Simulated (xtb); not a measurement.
**CH8NOSi+ (SMILES CO[SiH2][NH3+]): GFN2-xTB**

Aim: the vertical ionisation energy of CH8NOSi+ at GFN2-xTB, from 2 runs. 

The results are computed with xtb 6.7.1.

2 further runs of the same task are left out: 2 set aside as unsound or not needed.

## Step 1: The molecule

CH8NOSi+: 12 atoms, total charge +1, spin state singlet. SMILES: `CO[SiH2][NH3+]`. Geometry: relaxed at GFN2-xTB. This is one conformer, not always the lowest.

Bond lengths: C1–O2 1.414 Å, O2–Si3 1.586 Å, Si3–N4 1.912 Å, C1–H5 1.089 Å, C1–H6 1.088 Å, C1–H7 1.089 Å, Si3–H8 1.452 Å, Si3–H9 1.452 Å, N4–H10 1.019 Å, N4–H11 1.022 Å, N4–H12 1.022 Å. Some angles: C1–O2–Si3 138.5°, O2–Si3–N4 94.8°, O2–C1–H5 107.5°, O2–C1–H6 110.6°, O2–C1–H7 110.0°, O2–Si3–H8 116.3°, O2–Si3–H9 116.6°, N4–Si3–H8 102.6°, N4–Si3–H9 102.5°, Si3–N4–H10 112.4°.

## Step 2: Energy and gradient at GFN2-xTB

detailed.inp

```
$chrg 1
$spin 0
$end
```

input.xyz

```xyz
12
start
C     -0.16427000     2.11542000    -0.01713000
O     -0.03282000     0.71402000    -0.15048000
Si    -0.09859000    -0.57879000     0.76612000
N      0.26550000    -1.80114000    -0.65783000
H      0.16207000     2.56536000    -0.95338000
H      0.45330000     2.48191000     0.80007000
H     -1.20455000     2.37558000     0.17013000
H      1.02556000    -0.79063000     1.66022000
H     -1.41756000    -0.99513000     1.20769000
H      0.33760000    -2.76485000    -0.33369000
H     -0.46831000    -1.76261000    -1.36775000
H      1.14209000    -1.55914000    -1.12397000
```

Started as:

```
$ xtb input.xyz --input detailed.inp --gfn2 --grad --parallel 1 > xtb.out 2> xtb.err
```

Log:

```text
* xtb version 6.7.1
[...]
          :  # basis functions                  30          :
[...]
          :  # electrons                        26          :
[...]
          :  Hamiltonian                  GFN2-xTB          :
[...]
          :  net charge                          1          :
          :  unpaired electrons                  0          :
[...]
   *** convergence criteria satisfied after 13 iterations ***
[...]
         ::                     SUMMARY                     ::
         :::::::::::::::::::::::::::::::::::::::::::::::::::::
         :: total energy             -14.579644549780 Eh    ::
         :: gradient norm              0.000753120177 Eh/a0 ::
         :: HOMO-LUMO gap              5.532214029677 eV    ::
         ::.................................................::
         :: SCC energy               -14.732942132005 Eh    ::
         :: -> isotropic ES            0.117288403194 Eh    ::
         :: -> anisotropic ES         -0.000305682253 Eh    ::
         :: -> anisotropic XC         -0.002389425319 Eh    ::
         :: -> dispersion             -0.004609513390 Eh    ::
         :: repulsion energy           0.153297582225 Eh    ::
         :: add. restraining           0.000000000000 Eh    ::
         :: total charge               1.000000000000 e     ::
         :::::::::::::::::::::::::::::::::::::::::::::::::::::
[...]
        13        2.0000           -0.5911564             -16.0862 (HOMO)
        14                         -0.3878512             -10.5540 (LUMO)
[...]
     #   Z          covCN         q      C6AA      α(0)
     1   6 C        3.651     0.006    20.790     6.549
     2   8 O        1.620    -0.272    18.538     5.811
     3  14 Si       3.440     0.550   102.348    19.748
     4   7 N        3.378    -0.296    27.600     7.803
     5   1 H        0.925     0.101     1.777     2.085
     6   1 H        0.925     0.077     2.013     2.219
     7   1 H        0.925     0.083     1.946     2.182
     8   1 H        0.921     0.010     2.898     2.662
     9   1 H        0.921     0.010     2.887     2.657
    10   1 H        0.860     0.234     0.950     1.527
    11   1 H        0.860     0.248     0.892     1.479
    12   1 H        0.860     0.249     0.888     1.476
[...]
     #   Z sym  total        # sym  WBO       # sym  WBO       # sym  WBO
 ---------------------------------------------------------------------------
     1   6 C    3.891 --     6 H    0.981     7 H    0.977     5 H    0.973
                             2 O    0.942
     2   8 O    2.458 --     3 Si   1.401     1 C    0.942
     3  14 Si   3.802 --     2 O    1.401     8 H    0.884     9 H    0.884
                             4 N    0.599
     4   7 N    3.512 --    10 H    0.947    11 H    0.936    12 H    0.935
                             3 Si   0.599
     5   1 H    0.990 --     1 C    0.973
     6   1 H    0.994 --     1 C    0.981
     7   1 H    0.993 --     1 C    0.977
     8   1 H    1.000 --     3 Si   0.884
     9   1 H    1.000 --     3 Si   0.884
    10   1 H    0.945 --     4 N    0.947
[...]
molecular dipole:
                 x           y           z       tot (Debye)
 q only:        0.129      -1.528      -0.061
   full:        0.198      -1.762      -0.323       4.580
molecular quadrupole (traceless):
[...]
          | TOTAL ENERGY              -14.579644549780 Eh   |
          | GRADIENT NORM               0.000753120177 Eh/α |
          | HOMO-LUMO GAP               5.532214029677 eV   |
           -------------------------------------------------
[...]
```

Standard error:

```text
normal termination of xtb
```

Wall time 0.043 s (1 thread of Intel Xeon Platinum 8488C (Sapphire Rapids), shared host).

## Step 3: Doublet [CH8NOSi]2+

geom.xyz

```xyz
12

C     -0.16427000     2.11542000    -0.01713000
O     -0.03282000     0.71402000    -0.15048000
Si    -0.09859000    -0.57879000     0.76612000
N      0.26550000    -1.80114000    -0.65783000
H      0.16207000     2.56536000    -0.95338000
H      0.45330000     2.48191000     0.80007000
H     -1.20455000     2.37558000     0.17013000
H      1.02556000    -0.79063000     1.66022000
H     -1.41756000    -0.99513000     1.20769000
H      0.33760000    -2.76485000    -0.33369000
H     -0.46831000    -1.76261000    -1.36775000
H      1.14209000    -1.55914000    -1.12397000
```

Started as:

```
$ xtb geom.xyz -c 2 --uhf 1 --gfn 2 --grad | tee run.log
```

Log, shortened:

```text
* xtb version 6.7.1
[...]
          :  # basis functions                  30          :
[...]
          :  # electrons                        25          :
[...]
          :  Hamiltonian                  GFN2-xTB          :
[...]
          :  net charge                          2          :
          :  unpaired electrons                  1          :
[...]
   *** convergence criteria satisfied after 14 iterations ***
[...]
         ::                     SUMMARY                     ::
         :::::::::::::::::::::::::::::::::::::::::::::::::::::
         :: total energy             -13.880596197435 Eh    ::
         :: gradient norm              0.060947909074 Eh/a0 ::
         :: HOMO-LUMO gap              5.445557576161 eV    ::
         ::.................................................::
         :: SCC energy               -14.033893779660 Eh    ::
         :: -> isotropic ES            0.382509622879 Eh    ::
         :: -> anisotropic ES         -0.020594674797 Eh    ::
         :: -> anisotropic XC          0.005321388627 Eh    ::
         :: -> dispersion             -0.003730473447 Eh    ::
         :: repulsion energy           0.153297582225 Eh    ::
         :: add. restraining           0.000000000000 Eh    ::
         :: total charge               2.000000000043 e     ::
         :::::::::::::::::::::::::::::::::::::::::::::::::::::
[...]
        13        1.0228           -0.8064786             -21.9454 (HOMO)
        14                         -0.6063581             -16.4998 (LUMO)
[...]
molecular dipole:
                 x           y           z       tot (Debye)
 q only:       -0.141      -0.875       0.703
   full:       -0.142      -1.121       0.765       3.468
molecular quadrupole (traceless):
[...]
          | TOTAL ENERGY              -13.880596197435 Eh   |
          | GRADIENT NORM               0.060947909074 Eh/α |
          | HOMO-LUMO GAP               5.445557576161 eV   |
           -------------------------------------------------
[...]
```

Standard error:

```text
normal termination of xtb
```

It took 0.051 s on 1 thread of Intel Xeon Platinum 8488C (Sapphire Rapids), shared host.

## Step 4: Outcome

Level: GFN2-xTB.

| quantity | value |
| --- | --- |
| singlet CH8NOSi+: total energy | -14.57964 Eh |
| singlet CH8NOSi+: HOMO energy | -16.09 eV |
| singlet CH8NOSi+: LUMO energy | -10.55 eV |
| singlet CH8NOSi+: HOMO–LUMO gap | 5.53 eV |
| singlet CH8NOSi+: dispersion energy | -12.10 kJ/mol |
| singlet CH8NOSi+: largest force on an atom | 0.022 eV/Å |
| singlet CH8NOSi+: mean polarisability (D4 model) | 56.2 bohr³ |
| doublet [CH8NOSi]2+: total energy | -13.88060 Eh |
| doublet [CH8NOSi]2+: HOMO energy (partly filled) | -21.95 eV |
| doublet [CH8NOSi]2+: LUMO energy | -16.50 eV |
| doublet [CH8NOSi]2+: dispersion energy | -9.79 kJ/mol |
| doublet [CH8NOSi]2+: largest force on an atom | 1.708 eV/Å |
| doublet [CH8NOSi]2+: mean polarisability (D4 model) | 51.8 bohr³ |
| vertical ionisation energy (to the doublet dication) | 19.022 eV |

What this shows: The vertical ionisation energy comes to 19.02 eV (1835 kJ/mol). No empirical shift is applied, and without it xTB methods put this difference several eV too high. Mulliken charges (singlet CH8NOSi+) run from -0.30 on N4 to +0.55 on Si3. Mulliken charges (doublet [CH8NOSi]2+) run from -0.29 on N4 to +0.60 on Si3.
